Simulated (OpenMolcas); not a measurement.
# Mo³⁺ in MgO: CASSCF and CASPT2 levels and susceptibility, part 2 of 2

Aim: the ligand-field states of Mo³⁺ in this surrounding, its lowest levels with spin-orbit coupling and its magnetic susceptibility.

OpenMolcas 26.06; ANO-RCC-VDZP, DKH2, active space 3 electrons in 5 orbitals (4d), orbitals: per spin and parity. Surroundings: its 6 nearest oxide ions at 2.037 Å, on the cation site of MgO (a = 4.2112 Å). The rest of the host is ab initio model potentials to 7.6 Å, with orthogonalisation functions on the cations behind the ligands, and point charges beyond; the distance is set by hand, nothing relaxes, and no local charge compensation is placed. Ligand basis ANO-RCC-VDZP.

**6. CASPT2: IPEA 0.25, imaginary shift 0.1 (closed shells correlated: 4s 4p of the metal, with ligand shells; the Frozen line counts the rest)**

Input file a.inp:

```
>>> COPY JOB001 $Project.JobIph
&CASPT2
Multistate=10 1 2 3 4 5 6 7 8 9 10
NoMult
Frozen=11 9
IPEA=0.25
Imaginary=0.1
MaxIter=60
WThr=0.0 0.3 0.05
PrWF=0.5
NoMix
>>> COPY JOB002 $Project.JobIph
&CASPT2
Multistate=40 1 2 3 4 5 6 7 8 9 10 11 12 13 14 15 16 17 18 19 20 21 22
23 24 25 26 27 28 29 30 31 32 33 34 35 36 37 38 39 40
NoMult
Frozen=11 9
IPEA=0.25
Imaginary=0.1
MaxIter=60
WThr=0.0 0.3 0.05
PrWF=0.5
NoMix
```

Output:

```text
Orbital specifications:
      -----------------------

      Symmetry species                           1   2
                                                ag  au
      Frozen orbitals                           11   9
      Inactive orbitals                         13  15
      Active orbitals                            5   0
      Secondary orbitals                        46  52
      Deleted orbitals                           0   0
      Number of basis functions                 75  76
Type of calculation                        SS-CASPT2
      Fock operator                              state-specific
      IPEA shift                                 0.25
      Real shift                                 0.00
      Imaginary shift                            0.10
      The input orbitals will be transformed to quasi-canonical
Reference energy:       -4504.9908528691
      E2 (Non-variational):      -1.5222993169
      Shift correction:          -0.0013055208
      E2 (Variational):          -1.5236048377
      Total energy:           -4506.5144577068
      Residual norm:              0.0000000770
      Reference weight:           0.70693
      Contributions to the CASPT2 correlation energy
      Active & Virtual Only:         -0.0136883276
      One Inactive Excited:          -0.1672266211
      Two Inactive Excited:          -1.3413843682
Reference energy:       -4504.8289545322
      E2 (Non-variational):      -1.5216954512
      Shift correction:          -0.0013191428
      E2 (Variational):          -1.5230145940
      Total energy:           -4506.3519691261
      Residual norm:              0.0000001501
      Reference weight:           0.70614
      Contributions to the CASPT2 correlation energy
      Active & Virtual Only:         -0.0133485431
      One Inactive Excited:          -0.1720935581
      Two Inactive Excited:          -1.3362533499
::    CASPT2 Root  1     Total energy:  -4506.51445771
::    CASPT2 Root  2     Total energy:  -4506.35196913
::    CASPT2 Root  3     Total energy:  -4506.35186812
::    CASPT2 Root  4     Total energy:  -4506.35199509
::    CASPT2 Root  5     Total energy:  -4506.32586429
::    CASPT2 Root  6     Total energy:  -4506.32585694
::    CASPT2 Root  7     Total energy:  -4506.32595187
::    CASPT2 Root  8     Total energy:  -4506.18234061
::    CASPT2 Root  9     Total energy:  -4506.18231824
::    CASPT2 Root 10     Total energy:  -4506.18232275
Orbital specifications:
      -----------------------

      Symmetry species                           1   2
                                                ag  au
      Frozen orbitals                           11   9
      Inactive orbitals                         13  15
      Active orbitals                            5   0
      Secondary orbitals                        46  52
      Deleted orbitals                           0   0
      Number of basis functions                 75  76
Type of calculation                        SS-CASPT2
      Fock operator                              state-specific
      IPEA shift                                 0.25
      Real shift                                 0.00
      Imaginary shift                            0.10
      The input orbitals will be transformed to quasi-canonical
Reference energy:       -4504.9321521722
      E2 (Non-variational):      -1.5362282065
      Shift correction:          -0.0013445162
      E2 (Variational):          -1.5375727228
      Total energy:           -4506.4697248949
      Residual norm:              0.0000004239
      Reference weight:           0.70364
      Contributions to the CASPT2 correlation energy
      Active & Virtual Only:         -0.0178828153
      One Inactive Excited:          -0.1717606937
      Two Inactive Excited:          -1.3465846975
Reference energy:       -4504.9321521721
      E2 (Non-variational):      -1.5359210731
      Shift correction:          -0.0013449643
      E2 (Variational):          -1.5372660374
      Total energy:           -4506.4694182095
      Residual norm:              0.0000004071
      Reference weight:           0.70370
      Contributions to the CASPT2 correlation energy
      Active & Virtual Only:         -0.0178963054
      One Inactive Excited:          -0.1714406789
      Two Inactive Excited:          -1.3465840888
::    CASPT2 Root  1     Total energy:  -4506.46972489
::    CASPT2 Root  2     Total energy:  -4506.46941821
::    CASPT2 Root  3     Total energy:  -4506.46900357
::    CASPT2 Root  4     Total energy:  -4506.46902211
::    CASPT2 Root  5     Total energy:  -4506.46936871
::    CASPT2 Root  6     Total energy:  -4506.44106259
::    CASPT2 Root  7     Total energy:  -4506.44106784
::    CASPT2 Root  8     Total energy:  -4506.44102467
::    CASPT2 Root  9     Total energy:  -4506.32102853
::    CASPT2 Root 10     Total energy:  -4506.31020360
::    CASPT2 Root 11     Total energy:  -4506.31038313
::    CASPT2 Root 12     Total energy:  -4506.31039247
::    CASPT2 Root 13     Total energy:  -4506.31018399
::    CASPT2 Root 14     Total energy:  -4506.30906417
::    CASPT2 Root 15     Total energy:  -4506.31028765
::    CASPT2 Root 16     Total energy:  -4506.30693702
::    CASPT2 Root 17     Total energy:  -4506.30679891
::    CASPT2 Root 18     Total energy:  -4506.29217641
::    CASPT2 Root 19     Total energy:  -4506.29220897
::    CASPT2 Root 20     Total energy:  -4506.29220710
::    CASPT2 Root 21     Total energy:  -4506.28062133
::    CASPT2 Root 22     Total energy:  -4506.28068270
::    CASPT2 Root 23     Total energy:  -4506.28066707
::    CASPT2 Root 24     Total energy:  -4506.27662152
::    CASPT2 Root 25     Total energy:  -4506.24009981
::    CASPT2 Root 26     Total energy:  -4506.24017930
::    CASPT2 Root 27     Total energy:  -4506.14883552
::    CASPT2 Root 28     Total energy:  -4506.14884339
::    CASPT2 Root 29     Total energy:  -4506.14885900
::    CASPT2 Root 30     Total energy:  -4506.14135123
```

This run took 2.5 min in all on 1 thread of Arm Neoverse V1, shared host.

SS-CASPT2: lowest energy less the reference's lowest, -1.5236 hartree; reference weights 0.696 to 0.707.

Spin-free states, with their symmetry labels:

| state | degeneracy | E (cm-1) |
| --- | --- | --- |
| 4A2 | 1 | 0 |
| 2E | 2 | 9851 |
| 2T1 | 3 | 9948 |
| 2T2 | 3 | 16111 |
| 4T2 | 3 | 35668 |
| 4T1 | 3 | 41386 |
| 2A1 | 1 | 42453 |
| 2T2 | 3 | 44802 |
| doublet | 3 | 44907 |
| 2E | 2 | 45561 |
| 2T1 | 3 | 48780 |
| 2T2 | 3 | 51313 |
| 2A2 | 1 | 52199 |
| 2E | 2 | 60206 |
| 4T1 | 3 | 72894 |
| 2T1 | 3 | 80243 |
| 2T2 | 3 | 81256 |
| 2T1 | 3 | 84456 |
| 2T2 | 3 | 95255 |
| 2E | 2 | 120424 |

With spin-orbit coupling:

| E (cm-1) | Degeneracy | Label | 2S+1 | g |
| --- | --- | --- | --- | --- |
| 0 | 4 | Γ8 | 4 |  |
| 9830 | 4 | Γ8 | 2 |  |
| 9890 | 4 | Γ8 | 2 |  |
| 10040 | 2 | Γ6 | 2 | 0.50 0.50 0.50 |
| 16170 | 4 | Γ8 | 2 |  |
| 16320 | 2 | Γ7 | 2 | 1.90 1.90 1.90 |
| 35430 | 2 | Γ7 | 4 | 2.94 2.94 2.94 |
| 35590 | 4 | Γ8 | 4 |  |
| 35840 | 4 | Γ8 | 4 |  |
| 35880 | 2 | Γ6 | 4 | 2.39 2.39 2.39 |
| 41160 | 2 | Γ6 | 4 | 3.05 3.05 3.05 |
| 41400 | 4 | Γ8 | 4 |  |
| 41510 | 2 | Γ7 | 4 | 2.08 2.08 2.08 |
| 41540 | 4 | Γ8 | 4 |  |
| 42660 | 2 | Γ6 | 2 | 2.34 2.34 2.34 |
| 44680 | 2 | Γ6 | 2 | 1.04 1.04 1.04 |
| 44760 | 2 | Γ7 | 2 | 0.09 0.09 0.09 |
| 44770 | 4 | Γ8 | 2 |  |
| 45130 | 4 | Γ8 | 2 |  |
| 45760 | 4 | Γ8 | 2 |  |
| 48840 | 2 | Γ6 | 2 | 0.03 0.03 0.03 |
| 48890 | 4 | Γ8 | 2 |  |
| 51130 | 2 | Γ7 | 2 | 1.00 1.00 1.00 |
| 51510 | 4 | Γ8 | 2 |  |

Powder χT (cm³ K/mol): 1.81 at 2 K, 1.81 at 5 K, 1.81 at 10 K, 1.81 at 20 K, 1.81 at 50 K, 1.81 at 100 K, 1.81 at 150 K, 1.81 at 200 K, 1.81 at 250 K, 1.81 at 300 K.

A ligand-field fit to the states below 45000 cm-1 gives 10Dq = 35244 cm-1, B = 526 cm-1 and C = 1797 cm-1 (C/B = 3.41), with a deviation of 183 cm-1.

**7. The methods side by side**

A. CASSCF
B. SS-CASPT2, IPEA 0.25, imaginary shift 0.1 (closed shells correlated: 4s 4p of the metal, with ligand shells; the Frozen line counts the rest)

| method | ground state | first state of that spin (cm-1) | first gap with spin-orbit (cm-1) | χT at 300 K |
| --- | --- | --- | --- | --- |
| A | 4A2 | 4T2 35530 | 12861.1 | 1.82 |
| B | 4A2 | 4T2 35670 | 9828.4 | 1.81 |

**8. Summary of results**

This closing draws on all 2 parts.

| quantity | value |
| --- | --- |
| method | SS-CASPT2, IPEA 0.25, imaginary shift 0.1 (closed shells correlated: 4s 4p of the metal, with ligand shells; the Frozen line counts the rest) |
| spin-free ground state | 4A2, 1-fold in its orbital part |
| first state of the same spin within the active space | 4T2 at 35700 cm⁻¹ |
| lowest level | 4-fold Γ8 |
| next level | 9828.4 cm⁻¹ |
| χT at 300 K | 1.81 cm³ K/mol |
| effective moment at 300 K | 3.81 μB |

Cost by method:

| method | time of its own steps | time with the reference |
| --- | --- | --- |
| A. CASSCF | 28 s | 28 s |
| B. SS-CASPT2, IPEA 0.25, imaginary shift 0.1, +4s 4p | 2.5 min | 3 min |

Times are of one thread on a shared host.

What this shows: The spin-free ground state (4A2) is 1-fold and keeps the highest spin of the shell. χT at 300 K is 1.81, against 1.88 cm³ K/mol for the spin alone; near agreement at one temperature doesn't show that the orbital moment is quenched. A ligand-field fit to the states below 45000 cm-1 gives 10Dq = 35244 cm-1, B = 526 cm-1 and C = 1797 cm-1 (C/B = 3.41), with a deviation of 183 cm-1. CASPT2 does not keep the components of a term degenerate, and the means are used.
